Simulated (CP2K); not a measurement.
# C2H7NOSi (SMILES C=C(O)N[SiH3]) at GFN1-xTB

Aim: the energy change on altering one bond length of C2H7NOSi at GFN1-xTB, from 2 runs. 

The calculation is run with CP2K 2026.2.

4 further runs of the same task are left out: 2 that didn't finish, 2 set aside as unsound or not needed.

## 1. The molecule

C2H7NOSi: 12 atoms, total charge 0, spin state singlet. SMILES: `C=C(O)N[SiH3]`. The shape comes from a force field and isn't a relaxed structure. This is one conformer, not always the lowest.

Bond lengths: C1–C2 1.266 Å, C2–O3 1.361 Å, C2–N4 1.433 Å, N4–Si5 1.663 Å, C1–H6 1.122 Å, C1–H7 1.116 Å, O3–H8 0.995 Å, N4–H9 0.995 Å, Si5–H10 1.498 Å, Si5–H11 1.461 Å, Si5–H12 1.476 Å. Some angles: C1–C2–O3 116.5°, C1–C2–N4 128.7°, O3–C2–N4 114.8°, C2–N4–Si5 132.1°, C2–C1–H6 123.5°, C2–C1–H7 124.7°, C2–O3–H8 103.3°, C2–N4–H9 107.0°, Si5–N4–H9 115.6°, N4–Si5–H10 105.4°.

## 2. The energy at GFN1-xTB

File molecule.xyz:

```xyz
12

C     -1.600400     0.546300     0.433100
C     -0.647100    -0.224700     0.747100
O     -0.818800    -0.975600     1.868800
N      0.607600    -0.416600     0.081900
Si     1.252800     0.256300    -1.295100
H     -2.532400     0.660700     1.047800
H     -1.605800     1.219600    -0.457500
H     -0.256000    -1.777500     1.696100
H      1.265200    -0.690300     0.776100
H      1.761100     1.602900    -0.878300
H      0.246800     0.346900    -2.351000
H      2.403800    -0.603300    -1.635100
```

File molecule.inp:

```
&GLOBAL
   PROJECT_NAME molecule
   RUN_TYPE ENERGY
   PRINT_LEVEL MEDIUM
&END

&FORCE_EVAL
   METHOD Quickstep
   &DFT
      CHARGE 0
      MULTIPLICITY 1
      &QS
         METHOD XTB
         EPS_DEFAULT 1.0E-10
         &XTB
            GFN_TYPE 1
            CHECK_ATOMIC_CHARGES F
         &END
      &END
      &POISSON
         PERIODIC NONE
         POISSON_SOLVER ANALYTIC
      &END
      &SCF
         SCF_GUESS ATOMIC
         EPS_SCF 1.0E-07
         MAX_SCF 80
         ADDED_MOS 2
         &DIAGONALIZATION
            ALGORITHM STANDARD
         &END
         &MIXING
            METHOD BROYDEN_MIXING
            ALPHA 0.4
            NBUFFER 8
         &END
         &SMEAR ON
            METHOD FERMI_DIRAC
            ELECTRONIC_TEMPERATURE [K] 300
         &END
      &END
      &PRINT
         &MOMENTS
            PERIODIC F
            REFERENCE COM
            MAX_MOMENT 1
         &END
         &MO ON
            ENERGIES T
            OCCUPATION_NUMBERS T
            NDIGITS 6
            &EACH
               QS_SCF 0
            &END
            ADD_LAST NUMERIC
         &END
         &HIRSHFELD OFF
         &END
      &END
   &END
   &SUBSYS
      &CELL
         ABC [angstrom] 14.9 13.4 14.2
         PERIODIC NONE
      &END
      &TOPOLOGY
         COORD_FILE_NAME molecule.xyz
         COORD_FILE_FORMAT XYZ
         &CENTER_COORDINATES
         &END
      &END
   &END
&END
```

The run is started by

```bash
OMP_NUM_THREADS=1 cp2k.psmp -i molecule.inp -o molecule.out
```

The log of the run:

```text
CP2K| version string:                                       CP2K version 2026.2
[...]
 GLOBAL| Method name                                                        CP2K
[...]
 GLOBAL| Run type                                                         ENERGY
[...]
                             - Atoms:                                         12
[...]
                             - Spherical basis functions:                     39
[...]
 Number of electrons:                                                         30
[...]
     1 NoMix/Diag. 0.40E+00    0.0     0.54225465       -17.6309491957 -1.76E+01
[...]
    50 Broy./Diag. 0.40E+00    0.0     0.00000007       -17.7611700002  5.77E-08
  *** SCF run converged in    50 steps ***
[...]
  Fermi energy:                                                -0.23141156897302
[...]
 TB_DIPOLE| Moment [Debye]          1.35457539      -1.01840092      -0.37881419
 TB_DIPOLE| Derivative [a.u.]       0.00000000       0.00000000       0.00000000
[...]
 ENERGY| Total FORCE_EVAL ( QS ) energy [hartree]            -17.761170000204668
[...]
```

It took 1.2 s on 1 thread of Intel Xeon Platinum 8488C (Sapphire Rapids), shared host; peak memory 0.19 GiB.

## 3. The distorted shape at the same level

File molecule.xyz:

```xyz
12

C     -1.540300     0.809135     0.040475
C     -0.587000     0.038135     0.354475
O     -0.818800    -0.975600     1.868800
N      0.667700    -0.153765    -0.310725
Si     1.312900     0.519135    -1.687725
H     -2.472300     0.923535     0.655175
H     -1.545700     1.482435    -0.850125
H     -0.256000    -1.777500     1.696100
H      1.325300    -0.427465     0.383475
H      1.821200     1.865735    -1.270925
H      0.306900     0.609735    -2.743625
H      2.463900    -0.340465    -2.027725
```

File qs.inp:

```
&FORCE_EVAL
  METHOD QUICKSTEP
  &DFT
    CHARGE 0
    MULTIPLICITY 1
    # Quickstep
    &QS
      METHOD XTB
      EPS_DEFAULT 1.0E-10
      &XTB
        GFN_TYPE 1
        CHECK_ATOMIC_CHARGES F
      &END XTB
    &END QS
    &POISSON
      PERIODIC NONE
      POISSON_SOLVER ANALYTIC
    &END POISSON
    # self-consistent field
    &SCF
      SCF_GUESS ATOMIC
      EPS_SCF 1.0E-07
      MAX_SCF 80
      ADDED_MOS 2
      &DIAGONALIZATION
        ALGORITHM STANDARD
      &END DIAGONALIZATION
      &MIXING
        METHOD BROYDEN_MIXING
        ALPHA 0.4
        NBUFFER 8
      &END MIXING
      &SMEAR ON
        METHOD FERMI_DIRAC
        ELECTRONIC_TEMPERATURE [K] 300
      &END SMEAR
    &END SCF
    # extra output
    &PRINT
      &MOMENTS
        PERIODIC F
        REFERENCE COM
        MAX_MOMENT 1
      &END MOMENTS
      &MO ON
        ENERGIES T
        OCCUPATION_NUMBERS T
        NDIGITS 6
        &EACH
          QS_SCF 0
        &END EACH
        ADD_LAST NUMERIC
      &END MO
      &HIRSHFELD OFF
      &END HIRSHFELD
    &END PRINT
  &END DFT
  # structure
  &SUBSYS
    # vacuum box
    &CELL
      ABC [angstrom] 14.9 13.6 14.6
      PERIODIC NONE
    &END CELL
    &TOPOLOGY
      COORD_FILE_NAME molecule.xyz
      COORD_FILE_FORMAT XYZ
      &CENTER_COORDINATES
      &END CENTER_COORDINATES
    &END TOPOLOGY
  &END SUBSYS
&END FORCE_EVAL

&GLOBAL
  PROJECT_NAME qs
  RUN_TYPE ENERGY
  PRINT_LEVEL MEDIUM
&END GLOBAL
```

The run is started by

```bash
OMP_NUM_THREADS=1 cp2k.psmp -i qs.inp > qs.out 2>&1
```

The log of the run:

```text
CP2K| version string:                                       CP2K version 2026.2
[...]
 GLOBAL| Method name                                                        CP2K
[...]
 GLOBAL| Run type                                                         ENERGY
[...]
                             - Atoms:                                         12
[...]
                             - Spherical basis functions:                     39
[...]
 Number of electrons:                                                         30
[...]
     1 NoMix/Diag. 0.40E+00    0.0     1.55466220       -17.4754438800 -1.75E+01
[...]
    76 Broy./Diag. 0.40E+00    0.0     0.00000001       -17.6924196224  1.29E-07
  *** SCF run converged in    76 steps ***
[...]
  Fermi energy:                                                -0.29995960362637
[...]
 TB_DIPOLE| Moment [Debye]          1.47387968       0.39515826      -2.14249356
 TB_DIPOLE| Derivative [a.u.]       0.00000000       0.00000000       0.00000000
[...]
 ENERGY| Total FORCE_EVAL ( QS ) energy [hartree]            -17.692419622395704
[...]
```

It took 1.3 s on 1 thread of Intel Xeon Platinum 8488C (Sapphire Rapids), shared host; peak memory 0.19 GiB.

## 4. Outcome

At GFN1-xTB:

| quantity | value |
| --- | --- |
| first shape: total energy | -17.76117 Eh |
| first shape: dipole moment (from atomic charges alone) | 1.74 D |
| first shape: HOMO energy | -11.00 eV |
| first shape: LUMO energy | -5.40 eV |
| first shape: HOMO–LUMO gap | 5.60 eV |
| first shape: dispersion energy | -10.72 kJ/mol |
| distorted shape: total energy | -17.69242 Eh |
| distorted shape: dipole moment (from atomic charges alone) | 2.63 D |
| distorted shape: HOMO energy | -11.58 eV |
| distorted shape: LUMO energy | -7.27 eV |
| distorted shape: HOMO–LUMO gap | 4.31 eV |
| distorted shape: dispersion energy | -10.60 kJ/mol |
| energy change with the C2–O3 bond stretched from 1.361 to 1.837 Å | 1.871 eV |

**Reading.** With the C2–O3 bond stretched from 1.361 to 1.837 Å the energy rises by 1.87 eV (43 kcal/mol). The first shape isn't relaxed at this level, so the change isn't measured from a minimum. The dipole (first shape) comes from point charges on the atoms alone, without atomic dipoles, so it is partial. The dipole (distorted shape) comes from point charges on the atoms alone, without atomic dipoles, so it is partial.
